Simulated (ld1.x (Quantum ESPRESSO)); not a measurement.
# A PAW potential for Tm, from input to tests

Do these settings give a usable potential? It is generated, then checked for transferability, scattering, ghosts and hardness.

Method: ld1.x (Quantum ESPRESSO) 7.5, PBEsol, scalar-relativistic.

### Step 1. Settings

Typed settings, in words:

* element: thulium (Tm, Z = 69)
* type: PAW
* frozen core: [Kr] 4d10
* valence charge: 23
* reference configuration: 4f13 5s2 5p6 5d0 6s2 6p0
* partial waves: 5s (bound): rcut 1.75, rcutus 2.35 bohr; 6s (bound): rcut 1.75, rcutus 2.35 bohr; 5p (bound): rcut 2.70, rcutus 2.90 bohr; 6p (bound, empty): rcut 2.70, rcutus 2.90 bohr; 5d (bound, empty): rcut 2.60, rcutus 2.95 bohr; 5d channel at 0.4 Ry: rcut 2.60, rcutus 2.95 bohr; 4f (bound): rcut 0.80, rcutus 0.95 bohr; 4f channel at 0.1 Ry: rcut 0.80, rcutus 0.95 bohr
* local potential: all-electron potential smoothed inside 0.90 bohr (lloc = -1)
* core correction: Bessel-smoothed model core, default radius (core density twice the valence density)
* augmentation charge: PSQ, inside the norm-conserving radii

The nodes and maxima of the atom's own shells, from an earlier all-electron run, set the scale for the radii.

All-electron outer shells of the reference configuration (PBEsol, scalar-relativistic, ld1.x):

| shell | level (eV) | outermost node (bohr) | outermost maximum (bohr) |
| --- | --- | --- | --- |
| 4p | -325.97 | 0.26 | 0.49 |
| 4d | -171.48 | 0.24 | 0.50 |
| 5s | -53.42 | 0.59 | 1.10 |
| 5p | -26.94 | 0.64 | 1.26 |
| 6s | -3.89 | 1.49 | 3.33 |
| 4f | -3.14 | – | 0.50 |
| 6p | -1.10 | 1.84 | 4.67 |
| 5d | -0.80 | 0.72 | 2.10 |

### Step 2. The generation run

Input file Tm.in:

```
 &input
   title='Tm', zed=69., rel=1, dft='PBESOL', iswitch=3,
   config='[Xe] 4f13 5d0 6s2 6p0',
   nld=4, rlderiv=3.20, eminld=-6.0, emaxld=5.0, deld=0.02
 /
 &inputp
   pseudotype=3, lpaw=.true., tm=.true., lloc=-1, rcloc=0.90,
   nlcc=.true., new_core_ps=.true.,
   which_augfun='PSQ', rmatch_augfun_nc=.true.,
   file_pseudopw='Tm.UPF', file_wfcaegen='ae.wfc', file_wfcncgen='nc.wfc', file_beta='beta', file_chi='chi', file_wfcusgen='us.wfc'
 /
8
5S  1  0   2.00   0.00  1.75  2.35  0.0
6S  2  0   2.00   0.00  1.75  2.35  0.0
5P  2  1   6.00   0.00  2.70  2.90  0.0
6P  3  1   0.00   0.00  2.70  2.90  0.0
5D  3  2   0.00   0.00  2.60  2.95  0.0
5D  3  2   0.00   0.40  2.60  2.95  0.0
4F  4  3  13.00   0.00  0.80  0.95  0.0
4F  4  3   0.00   0.10  0.80  0.95  0.0
 &test
   configts(1)='4f13 5s2 5p6 5d0 6s2 6p0'
 /
```

Run with:

```sh
$ ld1.x < Tm.in > Tm.out
```

Output in Tm.out (without the banner and most projector matrices):

```text
     Program LD1 v.7.5
     --------------------------- All-electron run ----------------------------

     Tm
     scalar relativistic calculation

     atomic number is 69.00
     dft =PBESOL   lsd =0 sic =0 latt =0  beta=0.20 tr2=1.0E-14
     Exchange-correlation= PBESOL
                           (   1   4  10   8   0   0   0)
     mesh =1269 r(mesh) = 101.07810 a.u. xmin = -7.00 dx = 0.01250
     1 Ry =  13.60569312 eV, c = 137.03599908

     n l     nl                  e(Ry)          e(Ha)          e(eV)
     1 0     1S 1( 2.00)     -4356.1639     -2178.0819    -59268.6290
     2 0     2S 1( 2.00)      -734.9716      -367.4858     -9999.7985
     2 1     2P 1( 6.00)      -648.9680      -324.4840     -8829.6601
     3 0     3S 1( 2.00)      -165.1639       -82.5819     -2247.1691
     3 1     3P 1( 6.00)      -139.1267       -69.5634     -1892.9157
     4 0     4S 1( 2.00)       -32.5141       -16.2571      -442.3770
     4 1     4P 1( 6.00)       -23.9586       -11.9793      -325.9733
     3 2     3D 1(10.00)      -106.9820       -53.4910     -1455.5644
     5 0     5S 1( 2.00)        -3.9264        -1.9632       -53.4213
     5 1     5P 1( 6.00)        -1.9798        -0.9899       -26.9362
     4 2     4D 1(10.00)       -12.6034        -6.3017      -171.4787
     4 3     4F 1(13.00)        -0.2306        -0.1153        -3.1375
     5 2     5D 1( 0.00)        -0.0590        -0.0295        -0.8029
     6 0     6S 1( 2.00)        -0.2860        -0.1430        -3.8919
     6 1     6P 1( 0.00)        -0.0808        -0.0404        -1.0987

     final scf error:  2.8E-15 reached in  34 iterations

     Etot =  -27126.386792 Ry,  -13563.193396 Ha, -369073.294224 eV

     Ekin =   29486.387552 Ry,   14743.193776 Ha,  401182.740335 eV
     Encl =  -66686.233853 Ry,  -33343.116926 Ha, -907312.433327 eV
     Eh   =   10635.161712 Ry,    5317.580856 Ha,  144698.746561 eV
     Exc  =    -561.702202 Ry,    -280.851101 Ha,   -7642.347793 eV

     normalization and overlap integrals

     s(1S/1S) =  1.000000  <r> =   0.0200  <r2> =    0.0005  r(max) =   0.0126
     s(2S/2S) =  1.000000  <r> =   0.0849  <r2> =    0.0085  r(max) =   0.0718
     s(2P/2P) =  1.000000  <r> =   0.0754  <r2> =    0.0069  r(max) =   0.0588
     s(3S/3S) =  1.000000  <r> =   0.2210  <r2> =    0.0558  r(max) =   0.2026
     s(3P/3P) =  1.000000  <r> =   0.2204  <r2> =    0.0563  r(max) =   0.2001
     s(4S/4S) =  1.000000  <r> =   0.4979  <r2> =    0.2800  r(max) =   0.4623
     s(4P/4P) =  1.000000  <r> =   0.5286  <r2> =    0.3180  r(max) =   0.4860
     s(3D/3D) =  1.000000  <r> =   0.1999  <r2> =    0.0469  r(max) =   0.1638
     s(5S/5S) =  1.000000  <r> =   1.2301  <r2> =    1.7066  r(max) =   1.0952
     s(5P/5P) =  1.000000  <r> =   1.4734  <r2> =    2.4817  r(max) =   1.2566
     s(4D/4D) =  1.000000  <r> =   0.5718  <r2> =    0.3798  r(max) =   0.4983
     s(4F/4F) =  1.000001  <r> =   0.8111  <r2> =    0.9287  r(max) =   0.4983
     s(5D/5D) =  1.000000  <r> =   3.7196  <r2> =   18.3534  r(max) =   2.0978
     s(6S/6S) =  1.000000  <r> =   3.9540  <r2> =   17.8552  r(max) =   3.3314
     s(6P/6P) =  1.000000  <r> =   5.8078  <r2> =   39.2421  r(max) =   4.6688

     ------------------------ End of All-electron run ------------------------

     --------------------- Generating PAW atomic setup --------------------

      Generating local potential from pseudized AE potential:
      Matching radius rcloc =   0.9000

      Local pseudo, rcloc= 0.897 Estimated cut-off energy=    30.94 Ry

      Computing core charge for nlcc:

       r > 0.64 : true rho core
      Core charge pseudized with two Bessel functions
      Integrated core pseudo-charge :  26.98
      Wfc-us  5S rcutus= 2.377  Estimated cut-off energy=    10.17 Ry
      Wfc-us  6S rcutus= 2.377  Estimated cut-off energy=    20.73 Ry
      Wfc-us  5P rcutus= 2.903  Estimated cut-off energy=    10.44 Ry
      Wfc-us  6P rcutus= 2.903  Estimated cut-off energy=    19.63 Ry
      Wfc-us  5D rcutus= 2.977  Estimated cut-off energy=    12.69 Ry
      Wfc-us  5D rcutus= 2.977  Estimated cut-off energy=    15.20 Ry
      Wfc-us  4F rcutus= 0.943  Estimated cut-off energy=   176.89 Ry
      Wfc-us  4F rcutus= 0.943  Estimated cut-off energy=   178.89 Ry

     Required augmentation: PSQ   radius:    2.950000

     Q pseudized with Bessel functions
     Expected ecutrho=     925.4377 due to l1=  3   l2=  3

     Estimated PAW energy = -938.094327 Ryd

     The PAW screened D coefficients
     9.80564    10.82329     0.00000     0.00000     0.00000     0.00000
     0.00000     0.00000
    10.82329     9.68003     0.00000     0.00000     0.00000     0.00000
     0.00000     0.00000
     0.00000     0.00000    -0.53809     1.59727     0.00000     0.00000
     0.00000     0.00000
     0.00000     0.00000     1.59727     2.05292     0.00000     0.00000
     0.00000     0.00000
     0.00000     0.00000     0.00000     0.00000     0.02915     0.04855
     0.00000     0.00000
     0.00000     0.00000     0.00000     0.00000     0.04855     0.06750
     0.00000     0.00000
     0.00000     0.00000     0.00000     0.00000     0.00000     0.00000
    -3.60578    -2.10458
     0.00000     0.00000     0.00000     0.00000     0.00000     0.00000
    -2.10458    -1.22735

     The PAW descreened D coefficients (US)
     6.62231     2.08889     0.00000     0.00000     0.00000     0.00000
     0.00000     0.00000
     2.08889    -0.76148     0.00000     0.00000     0.00000     0.00000
     0.00000     0.00000
     0.00000     0.00000     9.07006    -1.04437     0.00000     0.00000
     0.00000     0.00000
     0.00000     0.00000    -1.04437    -4.37459     0.00000     0.00000
     0.00000     0.00000
     0.00000     0.00000     0.00000     0.00000     2.74623     0.42343
     0.00000     0.00000
     0.00000     0.00000     0.00000     0.00000     0.42343     1.08379
     0.00000     0.00000
     0.00000     0.00000     0.00000     0.00000     0.00000     0.00000
    14.15594     8.64032
     0.00000     0.00000     0.00000     0.00000     0.00000     0.00000
     8.64032     5.26369

     ------------------- End of pseudopotential generation -------------------

     [... the all-electron block is printed once more ...]


     Computing logarithmic derivative in   3.18886
     Computing logarithmic derivative in   3.18886
     Computing the partial wave expansion
     R is outside the sphere for l=    0 j= 0.00
     R is outside the sphere for l=    0 j= 0.00
     R is outside the sphere for l=    1 j= 0.00
     R is outside the sphere for l=    1 j= 0.00
     R is outside the sphere for l=    2 j= 0.00
     R is outside the sphere for l=    2 j= 0.00
     R is outside the sphere for l=    3 j= 0.00
     R is outside the sphere for l=    3 j= 0.00

     ---------------------- Testing the pseudopotential ----------------------

     Tm
     scalar relativistic calculation

     atomic number is 69.00   valence charge is 23.00
     dft = SLA  PW   PSX  PSC   lsd =0 sic =0 latt =0  beta=0.20 tr2=1.0E-14
     mesh =1269 r(mesh) = 101.07810 xmin = -7.00 dx = 0.01250

     n l     nl             e AE (Ry)        e PS (Ry)    De AE-PS (Ry)
     4 3     4F   1(13.00)       -0.23060       -0.23088        0.00028
     1 0     5S   1( 2.00)       -3.92639       -3.92666        0.00026
     2 1     5P   1( 6.00)       -1.97978       -1.98001        0.00024
     3 2     5D   1( 0.00)       -0.05901       -0.05912        0.00011
     2 0     6S   1( 2.00)       -0.28605       -0.28613        0.00008
     3 1     6P   1( 0.00)       -0.08075       -0.08081        0.00005

     eps = 1.6E-15  iter = 20

     Etot =  -27126.386792 Ry,  -13563.193396 Ha, -369073.294224 eV
     Etotps =  -938.093982 Ry,    -469.046991 Ha,  -12763.418834 eV

     Ekin =     802.171829 Ry,     401.085914 Ha,   10914.103731 eV
     Encl =   -1602.968775 Ry,    -801.484387 Ha,  -21809.501236 eV
     Ehrt =     424.404722 Ry,     212.202361 Ha,    5774.320403 eV
     Ecxc =    -561.701757 Ry,    -280.850878 Ha,   -7642.341731 eV
     (Ecc =    -112.063617 Ry,     -56.031809 Ha,   -1524.703185 eV)

     ---------------------- End of pseudopotential test ----------------------
```

It took 4.7 s on 1 thread of Neoverse-V1, shared host. (Generation and the later configuration tests together.)

Partial waves on a coarse radial grid (AE all-electron, PS pseudo):

```csv
r (bohr),6p AE,6p PS
0.148,0.0640,0.0251
0.295,-0.0436,0.0957
0.443,-0.0946,0.2004
0.590,-0.0231,0.3204
0.738,0.0713,0.4372
0.885,0.1386,0.5303
1.033,0.1702,0.5861
1.180,0.1712,0.5957
1.328,0.1501,0.5584
1.475,0.1148,0.4813
1.623,0.0709,0.3746
1.770,0.0233,0.2543
1.918,-0.0258,0.1327
2.065,-0.0736,0.0228
2.213,-0.1198,-0.0699
2.360,-0.1629,-0.1421
2.508,-0.2032,-0.1972
2.655,-0.2401,-0.2392
2.802,-0.2737,-0.2737
2.950,-0.3042,-0.3042
3.098,-0.3316,-0.3316
3.245,-0.3558,-0.3558
3.393,-0.3771,-0.3771
3.540,-0.3953,-0.3953
3.688,-0.4109,-0.4109
3.835,-0.4238,-0.4238
```

### Step 3. Transferability test

Input file Tm.test.in:

```
 &input
   title='Tm', zed=69., rel=1, dft='PBESOL', iswitch=2,
   config='[Xe] 4f13 5d0 6s2 6p0'
 /
 &test
   file_pseudo='Tm.UPF', nconf=8,
   configts(1)='4f13 5s2 5p6 5d0 6s2 6p0',
   configts(2)='4f13 5s2 5p6 5d0 6s1 6p0',
   configts(3)='4f13 5s2 5p6 5d0 6s0 6p0',
   configts(4)='4f12 5s2 5p6 5d0 6s0 6p0',
   configts(5)='4f13 5s2 5p6 5d0.5 6s1.5 6p0',
   configts(6)='4f13 5s2 5p6 5d1 6s1 6p0',
   configts(7)='4f13 5s2 5p6 5d0 6s0 6p2',
   configts(8)='4f13 5s1 5p6 5d0 6s2 6p0'
 /
```

Run with:

```sh
$ ld1.x < Tm.test.in > Tm.test.out
```

Tm.test.out, the pseudopotential blocks, each with the warnings that came before it:

```text
     ---------------------- Testing the pseudopotential ----------------------

     Tm
     scalar relativistic calculation

     atomic number is 69.00   valence charge is 23.00
     dft =SLA  PW   PSX  PSC   lsd =0 sic =0 latt =0  beta=0.20 tr2=1.0E-14
     mesh =1269 r(mesh) = 101.07810 xmin = -7.00 dx = 0.01250

     n l     nl             e AE (Ry)        e PS (Ry)    De AE-PS (Ry)
     4 3     4F   1(13.00)       -0.23060       -0.23088        0.00028
     1 0     5S   1( 2.00)       -3.92639       -3.92666        0.00027
     2 1     5P   1( 6.00)       -1.97978       -1.98001        0.00024
     3 2     5D   1( 0.00)       -0.05901       -0.05912        0.00011
     2 0     6S   1( 2.00)       -0.28605       -0.28613        0.00008
     3 1     6P   1( 0.00)       -0.08075       -0.08081        0.00005

     eps = 1.9E-15  iter = 19

     Etot =  -27126.386792 Ry,  -13563.193396 Ha, -369073.294222 eV
     Etotps =  -938.093984 Ry,    -469.046992 Ha,  -12763.418861 eV

     Ekin =     802.171820 Ry,     401.085910 Ha,   10914.103611 eV
     Encl =   -1602.968768 Ry,    -801.484384 Ha,  -21809.501149 eV
     Ehrt =     424.404722 Ry,     212.202361 Ha,    5774.320409 eV
     Ecxc =    -561.701757 Ry,    -280.850878 Ha,   -7642.341731 eV
     (Ecc =    -112.063617 Ry,     -56.031809 Ha,   -1524.703185 eV)

     ---------------------- End of pseudopotential test ----------------------

     Warning: n=3, l=2 expected 0 nodes, found 1
     ---------------------- Testing the pseudopotential ----------------------

     Tm
     [...]
     n l     nl             e AE (Ry)        e PS (Ry)    De AE-PS (Ry)
     4 3     4F   1(13.00)       -0.72063       -0.72277        0.00214
     1 0     5S   1( 2.00)       -4.42226       -4.42481        0.00255
     2 1     5P   1( 6.00)       -2.47462       -2.47697        0.00235
     3 2     5D   1( 0.00)       -0.48335       -0.48335        0.00000
     2 0     6S   1( 1.00)       -0.67266       -0.67300        0.00033
     3 1     6P   1( 0.00)       -0.40139       -0.39740       -0.00399

     eps = 3.1E-15  iter = 22

     Etot =  -27125.911259 Ry,  -13562.955630 Ha, -369066.824272 eV
     Etotps =  -937.618089 Ry,    -468.809045 Ha,  -12756.943988 eV
     dEtot_ae =       0.475533 Ry
     dEtot_ps =       0.475894 Ry,   Delta E=      -0.000362 Ry

     [...]
     ---------------------- End of pseudopotential test ----------------------

     ---------------------- Testing the pseudopotential ----------------------

     Tm
     [...]
     n l     nl             e AE (Ry)        e PS (Ry)    De AE-PS (Ry)
     4 3     4F   1(13.00)       -1.29225       -1.29654        0.00429
     1 0     5S   1( 2.00)       -5.00173       -5.00686        0.00513  !
     2 1     5P   1( 6.00)       -3.04993       -3.05289        0.00296
     3 2     5D   1( 0.00)       -0.98175       -0.98335        0.00160
     2 0     6S   1( 0.00)       -1.09336       -1.09335       -0.00002
     3 1     6P   1( 0.00)       -0.75031       -0.72381       -0.02650  !

     eps = 1.8E-15  iter = 19

     Etot =  -27125.030639 Ry,  -13562.515320 Ha, -369054.842832 eV
     Etotps =  -936.736797 Ry,    -468.368398 Ha,  -12744.953396 eV
     dEtot_ae =       1.356152 Ry
     dEtot_ps =       1.357187 Ry,   Delta E=      -0.001034 Ry

     [...]
     ---------------------- End of pseudopotential test ----------------------

     BEWARE! Errors in PS-KS equations
     Warning: n=1, l=0 expected 0 nodes, found 1
     Warning: n=2, l=0 expected 1 nodes, found 5
     Warning: n=2, l=1 expected 0 nodes, found 2
     ---------------------- Testing the pseudopotential ----------------------

     Tm
     [...]
     n l     nl             e AE (Ry)        e PS (Ry)    De AE-PS (Ry)
     4 3     4F   1(12.00)       -2.63062       -2.40184       -0.22878  !
     1 0     5S   1( 2.00)       -6.16866       -6.75239        0.58373  !
     2 1     5P   1( 6.00)       -4.13715       -4.83310        0.69595  !
     3 2     5D   1( 0.00)       -1.83583       -1.83583        0.00000
     2 0     6S   1( 0.00)       -1.74596       -1.74596        0.00000
     3 1     6P   1( 0.00)       -1.30062       -1.30062        0.00000

     eps = 1.2E-15  iter = 27

     Etot =  -27123.085688 Ry,  -13561.542844 Ha, -369028.380419 eV
     Etotps =  -568.397617 Ry,    -284.198808 Ha,   -7733.443547 eV
     dEtot_ae =       3.301104 Ry
     dEtot_ps =     369.696367 Ry,   Delta E=    -366.395263 Ry

     [...]
     ---------------------- End of pseudopotential test ----------------------

     Warning: convergence not achieved
     ---------------------- Testing the pseudopotential ----------------------

     Tm
     [...]
     n l     nl             e AE (Ry)        e PS (Ry)    De AE-PS (Ry)
     4 3     4F   1(13.00)       -0.21204       -0.21188       -0.00016
     1 0     5S   1( 2.00)       -3.90498       -3.90364       -0.00134
     2 1     5P   1( 6.00)       -1.96051       -1.96305        0.00253
     3 2     5D   1( 0.50)       -0.05411       -0.05265       -0.00145
     2 0     6S   1( 1.50)       -0.28303       -0.28332        0.00029
     3 1     6P   1( 0.00)       -0.08343       -0.08101       -0.00242

     eps = 2.0E-09  iter =201

     Etot =  -27126.272839 Ry,  -13563.136419 Ha, -369071.743816 eV
     Etotps =  -937.978736 Ry,    -468.989368 Ha,  -12761.850841 eV
     dEtot_ae =       0.113953 Ry
     dEtot_ps =       0.115247 Ry,   Delta E=      -0.001295 Ry

     [...]
     ---------------------- End of pseudopotential test ----------------------

     ---------------------- Testing the pseudopotential ----------------------

     Tm
     [...]
     n l     nl             e AE (Ry)        e PS (Ry)    De AE-PS (Ry)
     4 3     4F   1(13.00)       -0.20260       -0.20137       -0.00123
     1 0     5S   1( 2.00)       -3.89316       -3.89079       -0.00237
     2 1     5P   1( 6.00)       -1.95052       -1.95343        0.00290
     3 2     5D   1( 1.00)       -0.05458       -0.05368       -0.00090
     2 0     6S   1( 1.00)       -0.28409       -0.28478        0.00070
     3 1     6P   1( 0.00)       -0.08869       -0.08608       -0.00261

     eps = 9.3E-15  iter = 27

     Etot =  -27126.158295 Ry,  -13563.079148 Ha, -369070.185371 eV
     Etotps =  -937.863247 Ry,    -468.931624 Ha,  -12760.279533 eV
     dEtot_ae =       0.228496 Ry
     dEtot_ps =       0.230736 Ry,   Delta E=      -0.002240 Ry

     [...]
     ---------------------- End of pseudopotential test ----------------------
```

3 tests gave no usable energy difference (4f12 5s2 5p6 5d0 6s0 6p0; 4f13 5s2 5p6 5d0 6s0 6p2; 4f13 5s1 5p6 5d0 6s2 6p0); the test run stopped with "negative rho".

Energies count from the reference configuration 4f13 5s2 5p6 5d0 6s2 6p0; the error is all-electron less pseudo. A star marks tests that logged a warning.

```csv
valence configuration,charge,ΔE all-electron (eV),error AE − PS (meV)
4f13 5s2 5p6 5d0 6s1 6p0 *,+1,6.470,-4.9
4f13 5s2 5p6 5d0 6s0 6p0,+2,18.451,-14
4f13 5s2 5p6 5d0.5 6s1.5 6p0 *,0,1.550,-18
4f13 5s2 5p6 5d1 6s1 6p0,0,3.109,-30
```

### Step 4. Scattering by logarithmic derivatives

Taken from the files of the generation run. The phase is arctan(r·u′/u) with u = r·R, unwrapped, with energies in Ry. A pole is an energy at which the radial function vanishes at the test radius. The pseudo phase is shifted by a multiple of π to meet the all-electron one at the reference energy. Levels narrower than the energy grid can be missing from the poles. Left out: s, p, where the overlap operator is not positive , so their phases aren't trusted. The last column is the largest difference on the grid between −1 and +1 Ry.

| channel | radius (bohr) | reference (Ry) | poles AE | poles PS | window around the reference with phases within 0.05 rad (Ry) | largest difference near zero (rad) |
| --- | --- | --- | --- | --- | --- | --- |
| d | 3.19 | -0.06 | 0.53, 4.78 | 0.53, 2.69, 4.80 | below 2.6 | 0.001 |
| f | 3.19 | -0.23 | -0.21, 3.04 | -0.21, 3.04 | the whole range | 0.001 |

Phases (rad) along the scan:

| E (Ry) | f AE | f PS | d AE | d PS |
| --- | --- | --- | --- | --- |
| -6.00 | 1.449 | 1.449 | 1.442 | 1.442 |
| -5.48 | 1.444 | 1.444 | 1.436 | 1.436 |
| -4.96 | 1.438 | 1.438 | 1.429 | 1.429 |
| -4.44 | 1.432 | 1.432 | 1.421 | 1.421 |
| -3.92 | 1.424 | 1.424 | 1.411 | 1.411 |
| -3.40 | 1.415 | 1.415 | 1.399 | 1.399 |
| -2.88 | 1.405 | 1.405 | 1.384 | 1.384 |
| -2.36 | 1.391 | 1.391 | 1.363 | 1.363 |
| -1.84 | 1.374 | 1.374 | 1.333 | 1.333 |
| -1.32 | 1.350 | 1.350 | 1.284 | 1.284 |
| -0.80 | 1.314 | 1.314 | 1.177 | 1.177 |
| -0.28 | 1.117 | 1.116 | 0.681 | 0.681 |
| 0.24 | -1.931 | -1.931 | -1.353 | -1.353 |
| 0.76 | -2.130 | -2.130 | -1.662 | -1.663 |
| 1.28 | -2.870 | -2.872 | -1.824 | -1.824 |
| 1.80 | -4.186 | -4.188 | -2.105 | -2.108 |
| 2.32 | -4.543 | -4.543 | -3.269 | -3.299 |
| 2.84 | -4.677 | -4.678 | -4.293 | -7.421 |
| 3.36 | -4.762 | -4.763 | -4.526 | -7.667 |
| 3.88 | -4.847 | -4.848 | -4.622 | -7.764 |
| 4.40 | -4.982 | -4.987 | -4.680 | -7.821 |
| 4.92 | -5.439 | -5.469 | -4.723 | -7.863 |

### Step 5. Plane-wave convergence, by spherical Bessel functions

A separate test, outside the generator: the pseudo-atom's Hamiltonian at the reference potential is diagonalised in spherical Bessel functions j_l(qr) that vanish at 20 bohr, with q² up to the cutoff.

No cutoffs are read. The overlap operator is not positive in s, p (lowest eigenvalue -1.720), so the test is not defined there. The ghost test is not conclusive.

### Step 6. What came out

| quantity | value |
| --- | --- |
| cutoffs | not determined |
| bound ghosts | not determined |
| largest test error (AE − PS) | -30 meV, for 4f13 5s2 5p6 5d1 6s1 6p0 (3 tests unsolved) |
| largest phase difference near zero energy, channels read | 0.001 rad |
| lowest eigenvalue of the overlap (Bessel basis) | -1.720 (p) |
| density cutoff estimated by the generator | 925 Ry |

**Reading.** The overlap operator is not positive definite in s, p, so a plane-wave run would break down once the basis is large enough. The worst unpolarised test, 4f13 5s2 5p6 5d1 6s1 6p0, is off by 30 meV on 3.1 eV; by total energies transferability rates as fair where solved. The test run broke off, so later configurations gave nothing; the verdict rests on few tests. No cutoffs are read. Ghosts could not be judged. 
